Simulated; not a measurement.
**CdSeS3: what a guessed cell relaxes into**

Where does this trial cell of CdSeS3 go when cell and atoms are let free?

Method: DFT PBE, scalar-relativistic, plane waves, PAW.

### 1 The starting structure

Symmetry: Pm-3m, No. 221, cubic system. The conventional cell has a = 4.864 Å, b = 4.864 Å, c = 4.864 Å, α = 90.00°, β = 90.00°, γ = 90.00°. Cd (site symmetry m-3m) has 12 S at 3.44 Å as nearest neighbours. Se (site symmetry m-3m) has 6 S at 2.43 Å as nearest neighbours. S (site symmetry 4/mmm) has 2 Se at 2.43 Å and 4 Cd at 3.44 Å and 8 S at 3.44 Å as nearest neighbours.

As a file:

```xyz
5
Lattice="4.8637 0.0000 0.0000 0.0000 4.8637 0.0000 0.0000 0.0000 4.8637" Properties=species:S:1:pos:R:3 pbc="T T T"
Cd    2.4319    2.4319    2.4319
Se    0.0000    0.0000    0.0000
S     0.0000    0.0000    2.4319
S     2.4319    0.0000    0.0000
S     0.0000    2.4319    0.0000
```

A structure generator made this guess: species swapped into a database cell of CsAuBr3 (Pm-3m, No. 221), with Cd on the Cs sites, Se on the Au sites and S on the Br sites. Its size is a rough estimate.

### 2 Probe: one point on a coarse mesh

Input file input.yaml:

```yaml
crystal:
  lattice:
    - [4.86373515, 0.0, 0.0]
    - [0.0, 4.86373515, 0.0]
    - [0.0, 0.0, 4.86373515]
  atoms:
    - { symbol: Cd, position: [0.5, 0.5, 0.5] }
    - { symbol: Se, position: [0.0, 0.0, 0.0] }
    - { symbol: S, position: [0.0, 0.0, 0.5] }
    - { symbol: S, position: [0.5, 0.0, 0.0] }
    - { symbol: S, position: [0.0, 0.5, 0.0] }
basis:
  ecutwfc: 420
kpoints:
  mp_grid: { grid: [4, 4, 4] }
hamiltonian:
  xc: pbe
scf:
  occupations: { method: gaussian, width: 0.1 }
  lower_state_search: "off"
output:
  forces: true
  stress: true
  eigenvalues: true
```

Launch:

```sh
dft run input.yaml --threads 1 --pin off --max-ram 2560MiB --backend cpu --events-out ev --progress --plain --runs-dir out
```

Standard output, cut to the lines that bear on the results:

```text
[...]
SCF converged after 8 iterations
Free energy (F): -16427.112213 eV
[...]
E sigma→0 (E₀):  -16427.096967 eV
Entropy (-TS):   -0.030492 eV (-6.098 meV/atom)
Fermi energy:    6.609667 eV
[...]
--- Forces (eV/Å), atoms counted from 1 ---
  atom   1  Cd     0.00000000    -0.00000000     0.00000000
  atom   2  Se    -0.00000000     0.00000000     0.00000000
  atom   3  S     -0.00000000     0.00000000    -0.00000000
  atom   4  S     -0.00000000    -0.00000000     0.00000000
  atom   5  S     -0.00000000    -0.00000000     0.00000000
[...]
--- Stress (GPa, compression-positive) ---
       -1.149862      -0.000000       0.000000
       -0.000000      -1.149862       0.000000
        0.000000      -0.000000      -1.149862
  P = ⅓ Tr σ = -1.1499 GPa (-11.499 kbar)
--- Band table (eV; the first three rows and the last of 10) ---
[...]
```

Wall time 2.5 s (1 thread of Arm Neoverse V2, shared host); peak memory 0.36 GiB.

Read-out: pressure -1.1 GPa, largest force 0.00 eV/Å, gap on this mesh none (metal). The relaxation goes to the converged mesh at once.

### 3 Full relaxation

input.yaml: that of step 2 with these lines changed.

```diff
@@ -14,3 +14,3 @@
 kpoints:
-  mp_grid: { grid: [4, 4, 4] }
+  mp_grid: { grid: [8, 8, 8] }
 hamiltonian:
@@ -19,3 +19,2 @@
   occupations: { method: gaussian, width: 0.1 }
-  lower_state_search: "off"
 output:
@@ -24 +23,10 @@
   eigenvalues: true
+  write_density: true
+  write_potential: true
+  elf: true
+  volumetric_format: npy
+relax:
+  adjacent_minimum: "off"
+  f_tol: 0.01
+  max_steps: 80
+  cell: { stress_tol: 0.05 }
```

Launch:

```sh
dft run input.yaml --threads 1 --pin off --max-ram 2560MiB --backend cpu --events-out ev --progress --plain --runs-dir out
```

Standard output:

```text
Warning: RAYON_NUM_THREADS=1 ignored (pool sized by the plan → 1); use --threads N
Engine: dft, aarch64-unknown-linux-gnu
Pseudopotentials: kind: paw
Pseudopotential: Cd, paw, valence charge 20, recommended cutoff 420 eV (normal), Cd.paw
Pseudopotential: Se, paw, valence charge 16, recommended cutoff 420 eV (normal), Se.paw
Pseudopotential: S, paw, valence charge 6, recommended cutoff 420 eV (normal), S.paw
Functional definition: PBE
  parameter kappa = 0.804
  parameter beta = 0.06672455060314922
  exchange = pbe_x(kappa = kappa, mu = beta*pi^2/3)
  correlation = pbe_c(beta = beta)
Crystal: 5 atoms, lattice volume = 115.056 Å³
Basis set: ecut = 420 eV, 2301 PW (Γ), exchange–correlation on 72×72×72 points (8 copies of the dense FFT grid, shifted against one another)
Bands: 33, of which v1, the nominal top of the filled ones, is band 27 counted from 1 (26 counted from 0)
Symmetry: 48 space group operations
Space group: Pm-3m (ITA 221), of the structure as read, at distance tolerance 4.9e-5 Å
k-points: 35 of 512
Non-local potential: Cd, projectors of the file, l = 0: 3, l = 1: 2, l = 2: 2, l = 3: 1
Non-local potential: Se, projectors of the file, l = 0: 2, l = 1: 2, l = 2: 3, l = 3: 1
Non-local potential: S, projectors of the file, l = 0: 2, l = 1: 2, l = 2: 2
PAW form: soft (Blöchl's): semilocal exchange-correlation on the pseudo side does not see the compensation charge
PAW one-centre angular grid: Cd, 590 points (default); XC on 64 Gauss nodes
PAW one-centre angular grid: Se, 590 points (default); XC on 64 Gauss nodes
PAW one-centre angular grid: S, 110 points (default); XC on 64 Gauss nodes
Initial density: superposition of atomic densities (neutral atoms: chi_scale 0, normalization atom), corrected by the library's trained network
Initial wavefunctions: pseudopotential atomic-orbital guess
Functional: x = pbe(κ = 0.804, μ = 0.2195149727645171), c = pbe(β = 0.06672455060314922)
SCF iter   1: F=—  HF=-16427.320466 eV  |F-HF|=—  |Δ(HF+E_count)|=         —  Δρ=4.16e-3  dr2=3.26e-2  ethr=1.77e-3  ⟨swp⟩=5.9  Hψ=4575  notcnv=0
preconditioner: auto → Kerker (q_TF=auto, 2.405 Å⁻¹)  [metal: Δε(μ)=0.041 eV  Ē_g=9.739 eV  σ=0.100 eV  W_gap=0.23  n_scr=26 (ndim 8)  ℏωp=20.8 eV  f_vac=0.006  D(μ)=2.47/eV (n_scr^D=18)]
SCF iter   2: F=—  HF=-16427.314840 eV  |F-HF|=—  |Δ(HF+E_count)|=   5.63e-3  Δρ=2.07e-3  dr2=8.10e-3  ethr=6.03e-5  ⟨swp⟩=1.5  Hψ=1478  notcnv=0  defer=2
SCF iter   3: F=—  HF=-16427.313257 eV  |F-HF|=—  |Δ(HF+E_count)|=   1.58e-3  Δρ=5.26e-4  dr2=7.13e-4  ethr=1.50e-5  ⟨swp⟩=2.2  Hψ=1707  notcnv=0  defer=3
SCF iter   4: F=—  HF=-16427.313190 eV  |F-HF|=—  |Δ(HF+E_count)|=   6.75e-5  Δρ=2.50e-4  dr2=1.22e-4  ethr=1.32e-6  ⟨swp⟩=2.0  Hψ=1901  notcnv=0  defer=3
SCF iter   5: F=—  HF=-16427.313193 eV  |F-HF|=—  |Δ(HF+E_count)|=   3.32e-6  Δρ=5.62e-5  dr2=1.00e-5  ethr=2.25e-7  ⟨swp⟩=2.1  Hψ=1467  notcnv=0  defer=3
SCF iter   6: F=—  HF=-16427.313482 eV  |F-HF|=—  |Δ(HF+E_count)|=   2.89e-4  Δρ=1.66e-5  dr2=4.68e-7  ethr=1.85e-8  ⟨swp⟩=2.0  Hψ=1560  notcnv=0  defer=4
SCF iter   7: F=-16427.313482 eV  HF=-16427.313482 eV  |F-HF|=2.18e-11  |Δ(HF+E_count)|=   1.02e-7  Δρ=2.68e-6  dr2=1.11e-8  ethr=1.85e-10  ⟨swp⟩=11.5  Hψ=8525  notcnv=0
SCF 1 converged in 7 iterations: F = -16427.313482 eV  dr2 = 1.11e-8
relax step   1: F+E_penalty+E_count = -16427.31348204 eV  Δ(F+E_penalty+E_count) = +0.000e0 eV  max|allowed force component| = 6.363e-29 eV/Å  Δτ_max = 0.0000 Å  P = -1.734 GPa  Ω = 115.056 Å³  (7 SCF iters, dr2 threshold 1.00e-7 eV, accepted)
Crystal: 5 atoms, lattice volume = 112.205 Å³
Basis set: ecut = 420 eV, 2109 PW (Γ), exchange–correlation on 72×72×72 points (8 copies of the dense FFT grid, shifted against one another)
Initial density: handed on by an earlier stage of this run
Initial wavefunctions: those handed on with the density
iter 1 solved again at ethr=9.61e-6 eV; its pass at ethr=3.10e-3 eV (dr2=5.19e-3 eV) is discarded
SCF iter   1: F=—  HF=-16427.335168 eV  |F-HF|=—  |Δ(HF+E_count)|=         —  Δρ=1.28e-3  dr2=5.05e-3  ethr=9.61e-6  ⟨swp⟩=1.8  Hψ=5397  notcnv=0
preconditioner: auto → Kerker (q_TF=auto, 2.415 Å⁻¹)  [metal: Δε(μ)=0.054 eV  Ē_g=9.877 eV  σ=0.100 eV  W_gap=0.28  n_scr=26 (ndim 8)  ℏωp=21.0 eV  f_vac=0.001  D(μ)=2.28/eV (n_scr^D=18)]
SCF iter   2: F=—  HF=-16427.334220 eV  |F-HF|=—  |Δ(HF+E_count)|=   9.48e-4  Δρ=6.87e-4  dr2=1.55e-3  ethr=9.35e-6  ⟨swp⟩=1.3  Hψ=1167  notcnv=0
SCF iter   3: F=—  HF=-16427.333857 eV  |F-HF|=—  |Δ(HF+E_count)|=   3.63e-4  Δρ=1.84e-4  dr2=8.58e-5  ethr=2.86e-6  ⟨swp⟩=2.6  Hψ=1874  notcnv=0
SCF iter   4: F=—  HF=-16427.334090 eV  |F-HF|=—  |Δ(HF+E_count)|=   2.33e-4  Δρ=7.57e-5  dr2=6.97e-6  ethr=1.59e-7  ⟨swp⟩=2.0  Hψ=1905  notcnv=0
SCF iter   5: F=—  HF=-16427.334090 eV  |F-HF|=—  |Δ(HF+E_count)|=   3.02e-7  Δρ=2.90e-5  dr2=1.21e-6  ethr=1.29e-8  ⟨swp⟩=2.0  Hψ=1869  notcnv=0
SCF iter   6: F=-16427.334090 eV  HF=-16427.334090 eV  |F-HF|=5.27e-8  |Δ(HF+E_count)|=   3.80e-7  Δρ=1.08e-5  dr2=1.30e-7  ethr=9.26e-10  ⟨swp⟩=9.1  Hψ=8020  notcnv=0
SCF 2 converged in 6 iterations: F = -16427.334090 eV  dr2 = 1.30e-7
  Residual-converged pass: ⟨swp⟩=1.0  Hψ=1295  notcnv=0  max |occ|·‖R‖ = 7.0e-9 eV (tolerance 1.0e-8 eV)  dr2=1.30e-7  dr2_onsite=1.76e-8  max |Δocc| = 6.9e-11
relax step   2: F+E_penalty+E_count = -16427.33409041 eV  Δ(F+E_penalty+E_count) = -2.061e-2 eV  max|allowed force component| = 3.556e-30 eV/Å  Δτ_max = 0.0000 Å  P = -0.513 GPa  Ω = 112.205 Å³  energy of the carried Pulay correction = +3.411e-4 eV  (6 SCF iters, dr2 threshold 5.00e-7 eV, accepted)
Crystal: 5 atoms, lattice volume = 111.049 Å³
iter 1 solved again at ethr=2.42e-6 eV; its pass at ethr=3.10e-3 eV (dr2=1.31e-3 eV) is discarded
SCF iter   1: F=—  HF=-16427.335956 eV  |F-HF|=—  |Δ(HF+E_count)|=         —  Δρ=5.19e-4  dr2=8.00e-4  ethr=2.42e-6  ⟨swp⟩=2.1  Hψ=5367  notcnv=0
preconditioner: auto → Kerker (q_TF=auto, 2.419 Å⁻¹)  [metal: Δε(μ)=0.052 eV  Ē_g=9.918 eV  σ=0.100 eV  W_gap=0.27  n_scr=26 (ndim 8)  ℏωp=21.1 eV  f_vac=0.001  D(μ)=2.27/eV (n_scr^D=18)]
SCF iter   2: F=—  HF=-16427.335814 eV  |F-HF|=—  |Δ(HF+E_count)|=   1.42e-4  Δρ=2.79e-4  dr2=2.44e-4  ethr=1.48e-6  ⟨swp⟩=1.4  Hψ=1174  notcnv=0
SCF iter   3: F=—  HF=-16427.335964 eV  |F-HF|=—  |Δ(HF+E_count)|=   1.49e-4  Δρ=8.01e-5  dr2=1.75e-5  ethr=4.51e-7  ⟨swp⟩=2.6  Hψ=1910  notcnv=0
SCF iter   4: F=—  HF=-16427.335960 eV  |F-HF|=—  |Δ(HF+E_count)|=   3.44e-6  Δρ=3.24e-5  dr2=1.24e-6  ethr=3.24e-8  ⟨swp⟩=2.0  Hψ=1905  notcnv=0
SCF iter   5: F=-16427.335960 eV  HF=-16427.335960 eV  |F-HF|=4.65e-8  |Δ(HF+E_count)|=   2.08e-9  Δρ=1.22e-5  dr2=2.03e-7  ethr=9.26e-10  ⟨swp⟩=9.1  Hψ=9093  notcnv=0
SCF 3 converged in 5 iterations: F = -16427.335960 eV  dr2 = 2.03e-7
relax step   3: F+E_penalty+E_count = -16427.33596037 eV  Δ(F+E_penalty+E_count) = -1.870e-3 eV  max|allowed force component| = 2.162e-29 eV/Å  Δτ_max = 0.0000 Å  P = +0.039 GPa  Ω = 111.049 Å³  energy of the carried Pulay correction = +4.818e-4 eV  (5 SCF iters, dr2 threshold 5.00e-7 eV, accepted)
Initial wavefunctions: pseudopotential atomic-orbital guess (no wavefunctions were taken with the density)
iter 1 solved again at ethr=1.61e-7 eV; its pass at ethr=3.10e-3 eV (dr2=8.71e-5 eV) is discarded
SCF iter   1: F=—  HF=-16427.335225 eV  |F-HF|=—  |Δ(HF+E_count)|=         —  Δρ=5.35e-5  dr2=6.78e-7  ethr=1.61e-7  ⟨swp⟩=3.3  Hψ=7383  notcnv=0
preconditioner: auto → Kerker (q_TF=auto, 2.419 Å⁻¹)  [metal: Δε(μ)=0.045 eV  Ē_g=9.919 eV  σ=0.100 eV  W_gap=0.24  n_scr=26 (ndim 8)  ℏωp=21.1 eV  f_vac=0.001  D(μ)=2.31/eV (n_scr^D=18)]
SCF iter   2: F=—  HF=-16427.335454 eV  |F-HF|=—  |Δ(HF+E_count)|=   2.29e-4  Δρ=2.68e-5  dr2=2.56e-7  ethr=1.26e-9  ⟨swp⟩=2.0  Hψ=1962  notcnv=0
SCF iter   3: F=—  HF=-16427.335454 eV  |F-HF|=—  |Δ(HF+E_count)|=   1.53e-7  Δρ=7.12e-6  dr2=4.59e-8  ethr=4.74e-10  ⟨swp⟩=2.2  Hψ=1770  notcnv=0
SCF iter   4: F=—  HF=-16427.335454 eV  |F-HF|=—  |Δ(HF+E_count)|=   1.49e-8  Δρ=2.10e-6  dr2=1.05e-8  ethr=8.51e-11  ⟨swp⟩=2.4  Hψ=1967  notcnv=0
SCF iter   5: F=—  HF=-16427.335454 eV  |F-HF|=—  |Δ(HF+E_count)|=   3.70e-9  Δρ=9.70e-7  dr2=1.34e-9  ethr=1.94e-11  ⟨swp⟩=2.0  Hψ=1901  notcnv=0
SCF iter   6: F=—  HF=-16427.335454 eV  |F-HF|=—  |Δ(HF+E_count)|=  2.73e-10  Δρ=3.10e-7  dr2=8.27e-11  ethr=2.49e-12  ⟨swp⟩=2.0  Hψ=1962  notcnv=0
SCF iter   7: F=-16427.335454 eV  HF=-16427.335454 eV  |F-HF|=1.46e-11  |Δ(HF+E_count)|=  1.35e-10  Δρ=7.49e-8  dr2=8.65e-12  ethr=1.00e-12  ⟨swp⟩=5.6  Hψ=4707  notcnv=0
SCF 4 converged in 7 iterations: F = -16427.335454 eV  dr2 = 8.65e-12
relax step   4: F+E_penalty+E_count = -16427.33545415 eV  Δ(F+E_penalty+E_count) = +5.062e-4 eV  max|allowed force component| = 2.351e-29 eV/Å  Δτ_max = 0.0000 Å  P = +0.041 GPa  Ω = 111.049 Å³  stress off target by 4.05e-2 GPa  SCF on the basis re-selected at this cell (its energy is not comparable with the rows above)  (7 SCF iters)
basis re-selected at this cell: Δ(F+E_penalty+E_count) = +5.062e-4 eV, ΔP = +0.001 GPa vs the last step (what re-selecting the basis moved, of the pressure what is left beyond the Pulay correction that the steps carried, after the strain that the cell walked since its last selection, with what the two solves' SCF thresholds leave and, on support functions, any second-order correction that the steps lacked; it is no measure of the basis error at this ecutwfc). This SCF's stress stands 4.05e-2 GPa from its target on what of the cell is left free (relax.cell.stress_tol is 5.00e-2 GPa) and its largest allowed force component is 2.35e-29 eV/Å (relax.f_tol is 1.00e-2 eV/Å): within both
SCF converged after 7 iterations
Free energy (F): -16427.335454 eV
Harris-Foulkes:  -16427.335454 eV  (|F-HF|=1.46e-11)
Internal energy: -16427.323882 eV  (E = F + TS)
E sigma→0 (E₀):  -16427.329668 eV
Entropy (-TS):   -0.011572 eV (-2.314 meV/atom)
Fermi energy:    7.223858 eV
--- Per-component energies (eV) ---
  E_band       = -913.827286
  E_kinetic    = 936.690060
  E_local      = -6762.404598  (includes V_loc(G=0)·N_el)
  E_nonlocal   = -470.019359
  E_hartree    = 3151.117378
  E_xc         = -567.725646
  E_vxc        = -576.097084  (∫ρ·V_xc dr)
  E_paw        = -7799.716312  (= ΣΔE_a)
  E_vpaw       = -344.230591  (= ΣTr[D̂ρ^β])
  E_aug_tail   = -0.000535  (compensation charges beyond the density's cutoff)
  E_ewald      = -4915.264869
  E_smearing   = -0.011572  (= −TS)
  E_closure    = -0.000000  (closes the sum)
  Σ components = -16427.335454   (vs F -16427.335454, Δ=0.00e0)
--- Forces (eV/Å), atoms counted from 1 ---
  atom   1  Cd    -0.00000000     0.00000000     0.00000000
  atom   2  Se     0.00000000    -0.00000000     0.00000000
  atom   3  S      0.00000000    -0.00000000     0.00000000
  atom   4  S     -0.00000000     0.00000000    -0.00000000
  atom   5  S      0.00000000    -0.00000000     0.00000000
  max |Σ_I F_I| component: 2.97e-29 eV/Å
--- Stress (GPa, compression-positive) ---
        0.040500       0.000000       0.000000
        0.000000       0.040500       0.000000
        0.000000       0.000000       0.040500
  P = ⅓ Tr σ = 0.0405 GPa (0.405 kbar)
--- Band table (eV; the first three rows and the last of 35) ---
  k-point 0: bands = ["-94.8842", "-55.9546", "-55.9546", "-55.9546", "-42.0024", "-42.0024", "-41.9974", "-41.9974", "-41.9974", "-9.1566", "-4.1863", "-4.1863", "-1.7991", "-0.7185", "-0.7185", "-0.7185", "-0.7007", "-0.7007", "0.2236", "0.2236", "0.2236", "6.0887", "6.0887", "6.0887", "6.3197", "6.3197", "6.3197", "6.4128", "12.5477", "12.5477", "12.5477", "13.5083", "13.5083"]
  k-point 1: bands = ["-94.8842", "-55.9546", "-55.9546", "-55.9546", "-42.0024", "-42.0024", "-41.9974", "-41.9974", "-41.9974", "-9.1092", "-4.3581", "-4.1798", "-2.0665", "-0.7303", "-0.7303", "-0.7182", "-0.7089", "-0.7017", "0.2603", "0.2603", "0.8853", "5.4313", "5.9988", "5.9988", "6.2647", "6.2863", "6.2863", "7.1753", "12.4560", "12.5858", "12.7230", "12.7230", "13.5445"]
  k-point 2: bands = ["-94.8842", "-55.9546", "-55.9546", "-55.9546", "-42.0024", "-42.0024", "-41.9974", "-41.9974", "-41.9974", "-8.9848", "-4.7890", "-4.1638", "-2.3488", "-0.7565", "-0.7565", "-0.7289", "-0.7175", "-0.6981", "0.3498", "0.3498", "2.2354", "4.8460", "5.6944", "5.6944", "6.1390", "6.3242", "6.3242", "8.0688", "10.6053", "12.6427", "12.6847", "12.9207", "12.9207"]
  k-point 34: bands = ["-94.8842", "-55.9546", "-55.9546", "-55.9546", "-42.0023", "-42.0023", "-41.9974", "-41.9974", "-41.9974", "-7.7498", "-5.2880", "-5.2880", "-5.2880", "-0.6912", "-0.6912", "-0.6772", "-0.6772", "-0.6772", "3.4879", "3.4879", "3.4879", "5.5395", "5.5395", "6.0755", "6.2795", "6.2795", "6.2795", "7.6165", "7.6165", "7.6165", "8.3414", "14.3364", "14.3364"]
--- Relaxed structure (3 steps of the walk, 3 accepted, 1 SCFs on fresh bases) ---
  F+E_penalty+E_count = -16427.33545415 eV   max|allowed force component| = 2.351e-29 eV/Å   (the final SCF, on the basis selected at the relaxed cell)
  cell:  # Å, volume = 111.0490 Å³
    - [4.806602583247266, 5.135813185032629e-34, 0.0]
    - [2.5679065925163148e-34, 4.806602583247266, 1.2839532962581572e-34]
    - [3.851859888774472e-34, 1.2839532962581572e-34, 4.806602583247266]
  atoms:
    - { symbol: Cd, position: [0.5, 0.5, 0.5] }
    - { symbol: Se, position: [2.6398503550587518e-36, -6.651185465056324e-37, -1.1136868685369103e-36] }
    - { symbol: S, position: [9.239476242695506e-36, 6.754304619421291e-37, 0.5] }
    - { symbol: S, position: [0.5, 6.754304619361234e-37, -1.8561447809223607e-37] }
    - { symbol: S, position: [9.239476242711259e-36, 0.5, -1.8561447809373616e-37] }
```

Wall time 34 s (1 thread of Arm Neoverse V2, shared host); peak memory 0.44 GiB.

Step by step:

| step | energy from step 1 (eV/cell) | largest force component (eV/Å) | pressure (GPa) | volume (Å³) |
| --- | --- | --- | --- | --- |
| 1 | 0.0000 | 0.0000 | -1.73 | 115.06 |
| 2 | -0.0206 | 0.0000 | -0.51 | 112.20 |
| 3 | -0.0225 | 0.0000 | 0.04 | 111.05 |
| 4 | -0.0220 | 0.0000 | 0.04 | 111.05 |

Step 1 is the start. Step 4 repeats the geometry before it on a plane-wave basis chosen anew for that cell, so its energy need not be comparable with the rows above.

|  | before | after | change |
| --- | --- | --- | --- |
| a (Å) | 4.864 | 4.807 | -1.2 % |
| b (Å) | 4.864 | 4.807 | -1.2 % |
| c (Å) | 4.864 | 4.807 | -1.2 % |
| volume (Å³/atom) | 23.01 | 22.21 | -3.5 % |
| shortest distance (Å) | 2.432 | 2.403 | -1.2 % |
| space group (0.01 Å) | Pm-3m | Pm-3m | same |

Forces and stress were held to the start's 48 operations: a distortion of lower symmetry was not tested.

Density in a lattice plane of the grid's cell (edges 4.81 and 4.81 Å, at 0.000 of the third edge), which holds Se and S.

Values in e/Å³, 12 rows by 12 columns:
```
11.79  3.97  0.73  0.43  0.69  1.06  0.99  1.06  0.69  0.43  0.73  3.97
 1.10  0.73  0.36  0.22  0.34  0.67  0.86  0.67  0.34  0.22  0.36  0.73
 0.57  0.43  0.22  0.12  0.13  0.21  0.27  0.21  0.13  0.12  0.22  0.43
 0.85  0.69  0.34  0.13  0.07  0.07  0.08  0.07  0.07  0.13  0.34  0.69
 0.80  1.06  0.67  0.21  0.07  0.04  0.03  0.04  0.07  0.21  0.67  1.06
 0.07  0.99  0.86  0.27  0.08  0.03  0.02  0.03  0.08  0.27  0.86  0.99
 0.80  1.06  0.67  0.21  0.07  0.04  0.03  0.04  0.07  0.21  0.67  1.06
 0.85  0.69  0.34  0.13  0.07  0.07  0.08  0.07  0.07  0.13  0.34  0.69
 0.57  0.43  0.22  0.12  0.13  0.21  0.27  0.21  0.13  0.12  0.22  0.43
 1.10  0.73  0.36  0.22  0.34  0.67  0.86  0.67  0.34  0.22  0.36  0.73
11.79  3.97  0.73  0.43  0.69  1.06  0.99  1.06  0.69  0.43  0.73  3.97
45.47 11.79  1.10  0.57  0.85  0.80  0.07  0.80  0.85  0.57  1.10 11.79
```
Columns run along the first of these edges and rows up along the second, over one cell in 12 and 12 even steps from the bottom left corner. Atoms in the plane (fractional): Se at (0.00, 1.00), S at (0.00, 0.50), S at (0.50, 1.00).

ELF in the same plane.

Ten even steps from ' ' (0.01) to '@' (0.89):
```
----**%%%%##**##%%##++::..::++##%%##**##%%%%**--
****##%%##++++**##%%%%######%%%%##**++++##%%##**
%%%%%%##++==--==**%%@@@@@@@@@@%%**==--==++##%%%%
####**++--::..::++##@@@@@@@@@@##++::..::--++**##
****++==::......::==##%%%%%%##==::......::==++**
####**++==::..  ..::--++++++--::..  ..::==++**##
%%%%%%%%##++--..    ....::....    ..--++##%%%%%%
++**%%@@@@%%**--..              ..--**%%@@@@%%**
  ::**@@@@@@%%++::              ::++%%@@@@@@**::
    ++@@@@@@%%**--..          ..--**%%@@@@@@++  
  ::**@@@@@@%%++::              ::++%%@@@@@@**::
++**%%@@@@%%**--..              ..--**%%@@@@%%**
%%%%%%%%##++--..    ....::....    ..--++##%%%%%%
####**++==::..  ..::--++++++--::..  ..::==++**##
****++==::......::==##%%%%%%##==::......::==++**
####**++--::..::++##@@@@@@@@@@##++::..::--++**##
%%%%%%##++==--==**%%@@@@@@@@@@%%**==--==++##%%%%
****##%%##++++**##%%%%######%%%%##**++++##%%##**
----**%%%%##**##%%##++::..::++##%%##**##%%%%**--
..::++##%%##**##%%##--      --##%%##**##%%##++::
```
Columns run along the first of these edges and rows up along the second, over one cell in 24 and 20 even steps from the bottom left corner. Atoms in the plane (fractional): Se at (0.00, 1.00), S at (0.00, 0.50), S at (0.50, 1.00).

Both are smooth fields of the valence electrons: close to the nuclei they are not physical.

The highest ELF values outside the cores: 0.90 beside S, off the lines to its neighbours, 0.8 Å from S; 0.76 in the shell around Se, 0.8 Å from Se.

(Part 1 of 2 ends here.)
